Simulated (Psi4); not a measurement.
# AlBH2OF2 (SMILES O[B](F)[AlH][F]): BHLYP/6-31G(d) (spherical functions)

What is the vertical singlet–triplet gap of AlBH2OF2 at BHLYP/6-31G* (spherical functions)? 

The calculation is run with Psi4 1.11.

**1. The molecule**

AlBH2OF2: 7 atoms, total charge 0, spin state singlet. As SMILES, `O[B](F)[AlH][F]`. The shape is that of a PBE0-D4/def2-TZVP optimisation. This is one conformer, not always the lowest.

Bond lengths: O1–B2 1.351 Å, B2–F3 1.331 Å, B2–Al4 2.153 Å, Al4–F5 1.661 Å, O1–H6 0.961 Å, Al4–H7 1.580 Å. Angles: O1–B2–F3 115.5°, O1–B2–Al4 122.4°, F3–B2–Al4 122.1°, B2–Al4–F5 111.0°, B2–O1–H6 113.4°, B2–Al4–H7 132.2°, F5–Al4–H7 116.8°.

**2. Energy and gradient at BHLYP/6-31G(d) (spherical functions)**

The input, albf2h2o.xyz:

```xyz
7
AlBF2H2O
O      0.462300    -0.166500     1.769000
B      0.511800    -0.675600     0.519100
F      1.170800    -1.824800     0.394500
Al    -0.411500     0.301600    -1.162100
F     -1.152700     1.713100    -0.697800
H     -0.019900     0.662300     1.825000
H     -0.499600    -0.078200    -2.693300
```

The input, albf2h2o_ase.py:

```python
import numpy as np
from ase.calculators.psi4 import Psi4
from ase.io import read

a = read('albf2h2o.xyz')
calc = Psi4(atoms=a, method='bhhlyp', basis='6-31G*', memory='2200MB', num_threads=1, charge=0, multiplicity=1, label='psi4-calc')
calc.psi4.set_options({'puream': True, 'e_convergence': 1e-09, 'd_convergence': 1e-08, 'scf_type': 'pk', 'dft_radial_points': 99, 'dft_spherical_points': 590})
a.calc = calc

forces = a.get_forces()
print(f'energy: {a.get_potential_energy():.6f} eV')
print('forces / eV A^-1')
print(np.round(forces, 5))
```

The run is started by

```sh
$ python albf2h2o_ase.py
```

psi4-calc.dat (excerpt; [...] marks lines left out):

```text
[...]
  Running in c1 symmetry.
[...]
  Nuclear repulsion =  190.104529715395870
[...]
  Multiplicity = 1
[...]
  Nalpha       = 23
  Nbeta        = 23
[...]
    Number of basis functions: 78
[...]
   @RKS iter   1:  -543.25610564875967   -9.45513e-01   8.51192e-03 ADIIS/DIIS
[...]
   @RKS iter  11:  -543.41178937465963   -5.79803e-12   4.39136e-09 DIIS
[...]
    Orbital Energies [Eh]
    ---------------------
    Doubly Occupied:
       1A    -56.992399     2A    -25.307286     3A    -25.269339
       4A    -19.722561     5A     -7.152437     6A     -4.447546
       7A     -2.913630     8A     -2.909201     9A     -2.906271
      10A     -1.358261    11A     -1.290652    12A     -1.179884
      13A     -0.675864    14A     -0.602287    15A     -0.554530
      16A     -0.538038    17A     -0.526732    18A     -0.500060
      19A     -0.485606    20A     -0.483531    21A     -0.436378
      22A     -0.423249    23A     -0.328952
[...]
  @RKS Final Energy:  -543.41178937465963
   => Energetics <=
    Nuclear Repulsion Energy =            190.1045297153958700
    One-Electron Energy =               -1133.3155226747521738
    Two-Electron Energy =                 427.2339069771381332
    DFT Exchange-Correlation Energy =     -27.4347033924413601
    Empirical Dispersion Energy =           0.0000000000000000
    VV10 Nonlocal Energy =                  0.0000000000000000
    Total Energy =                       -543.4117893746595200
[...]
 Multipole Moments:
 ------------------------------------------------------------------------------------
     Multipole            Electronic (a.u.)      Nuclear  (a.u.)        Total (a.u.)
 ------------------------------------------------------------------------------------
 L = 1.  Multiply by 2.5417464519 to convert [e a0] to [Debye]
 Dipole X            :          0.4026043           -0.5732381           -0.1706339
 Dipole Y            :         -0.7074191            0.9464908            0.2390717
 Dipole Z            :         -0.1121062           -0.0166682           -0.1287744
 Magnitude           :                                                    0.3207087
[...]
  -Total Gradient:
     Atom            X                  Y                   Z
    ------   -----------------  -----------------  -----------------
       1        0.001757721525    -0.001498646139     0.004260838316
       2       -0.001507114504     0.001586818703    -0.002935588158
       3        0.002473943129    -0.004255868416    -0.000263433744
       4        0.000795791160    -0.001879444738    -0.001375216214
       5       -0.001369331143     0.002749273184     0.001170908280
       6       -0.002005140420     0.003546003836     0.000592808752
       7       -0.000171390919    -0.000208028677    -0.001475107941
[...]
```

Standard output:

```text
energy: -14786.987971 eV
forces / eV A^-1
[[-0.09039  0.07706 -0.2191 ]
 [ 0.0775  -0.0816   0.15095]
 [-0.12722  0.21885  0.01355]
 [-0.04092  0.09664  0.07072]
 [ 0.07041 -0.14137 -0.06021]
 [ 0.10311 -0.18234 -0.03048]
 [ 0.00881  0.0107   0.07585]]
```

Run time: 9.9 s. Hardware: 1 thread of Intel Xeon 6975P-C (Granite Rapids), shared host; peak memory 0.98 GiB.

**3. The triplet at the same level**

albf2h2o.xyz is that of step 2.

The input, calc.py:

```python
import psi4

psi4.set_memory(2200000000)
psi4.set_num_threads(1)
psi4.set_output_file('albf2h2o.out', False)

with open('albf2h2o.xyz') as f:
    atoms = ''.join(f.readlines()[2:])
geom = psi4.geometry('0 3\n' + atoms + 'symmetry c1')

options = {'basis': '6-31G*', 'reference': 'uks', 'puream': True, 'e_convergence': 1e-09, 'd_convergence': 1e-08, 'scf_type': 'pk', 'dft_radial_points': 99, 'dft_spherical_points': 590, 'maxiter': 100}
psi4.set_options(options)

energy_value, wavefunction = psi4.gradient("bhhlyp", return_wfn=True)
psi4.oeprop(wavefunction, "MULLIKEN_CHARGES", "LOWDIN_CHARGES", "MAYER_INDICES")
print('gradient / Eh bohr^-1')
print(energy_value.np.round(6))
print(f'energy = {wavefunction.energy():.10f} Eh')
```

The run is started by

```sh
$ python calc.py
```

albf2h2o.out (excerpt; [...] marks lines left out):

```text
[...]
  Running in c1 symmetry.
[...]
  Nuclear repulsion =  190.104529715395870
[...]
  Multiplicity = 3
[...]
  Nalpha       = 24
  Nbeta        = 22
[...]
    Number of basis functions: 78
[...]
   @UKS iter   1:  -543.10984628153051   -7.99254e-01   8.33607e-03 DIIS/ADIIS
[...]
   @UKS iter  15:  -543.26410315083285   -2.04636e-12   5.08309e-09 DIIS
[...]
   @S^2 Observed:                2.005060359E+00
[...]
  @UKS Final Energy:  -543.26410315083285
   => Energetics <=
    Nuclear Repulsion Energy =            190.1045297153958700
    One-Electron Energy =               -1132.1876616058061700
    Two-Electron Energy =                 426.2061739847557078
    DFT Exchange-Correlation Energy =     -27.3871452451783597
    Empirical Dispersion Energy =           0.0000000000000000
    VV10 Nonlocal Energy =                  0.0000000000000000
    Total Energy =                       -543.2641031508328524
[...]
 Multipole Moments:
 ------------------------------------------------------------------------------------
     Multipole            Electronic (a.u.)      Nuclear  (a.u.)        Total (a.u.)
 ------------------------------------------------------------------------------------
 L = 1.  Multiply by 2.5417464519 to convert [e a0] to [Debye]
 Dipole X            :          0.5710393           -0.5732381           -0.0021988
 Dipole Y            :         -0.9076422            0.9464908            0.0388486
 Dipole Z            :          0.1281574           -0.0166682            0.1114891
 Magnitude           :                                                    0.1180842
[...]
  -Total Gradient:
     Atom            X                  Y                   Z
    ------   -----------------  -----------------  -----------------
       1        0.014409898285    -0.020226999963     0.011720978622
       2       -0.022541166605     0.030725813403    -0.020817181775
       3        0.009475643165    -0.009656254205     0.018210354855
       4        0.007836089179    -0.010542881569     0.007675410815
       5       -0.003346069658     0.003606608161    -0.006020864571
       6       -0.000927185174    -0.000542526940    -0.006136484353
       7       -0.004933093013     0.006676607048    -0.004657788755
[...]
```

On the terminal:

```text
gradient / Eh bohr^-1
[[ 0.01441  -0.020227  0.011721]
 [-0.022541  0.030726 -0.020817]
 [ 0.009476 -0.009656  0.01821 ]
 [ 0.007836 -0.010543  0.007675]
 [-0.003346  0.003607 -0.006021]
 [-0.000927 -0.000543 -0.006136]
 [-0.004933  0.006677 -0.004658]]
energy = -543.2641031508 Eh
```

Run time: 18 s. Hardware: 1 thread of Intel Xeon 6975P-C (Granite Rapids), shared host; peak memory 0.97 GiB.

**4. Results**

At BHLYP/6-31G* (spherical functions):

| quantity | value |
| --- | --- |
| singlet: total energy | -543.41179 Eh |
| singlet: dipole moment | 0.82 D |
| singlet: HOMO energy | -8.95 eV |
| singlet: LUMO energy | -1.09 eV |
| singlet: HOMO–LUMO gap | 7.86 eV |
| singlet: largest force on an atom | 0.253 eV/Å |
| triplet: total energy | -543.26410 Eh |
| triplet: dipole moment | 0.30 D |
| triplet: HOMO energy (highest over α and β) | -5.11 eV |
| triplet: LUMO energy (lowest over α and β) | -4.96 eV |
| triplet: ⟨S²⟩ | 2.005 |
| triplet: largest force on an atom | 2.233 eV/Å |
| vertical energy of the triplet above the singlet | 4.019 eV |

**Reading.** At this shape the triplet lies 4.02 eV (388 kJ/mol) above the singlet. The largest force (singlet) is 0.25 eV/Å: the shape isn't a stationary point for this species at this level.
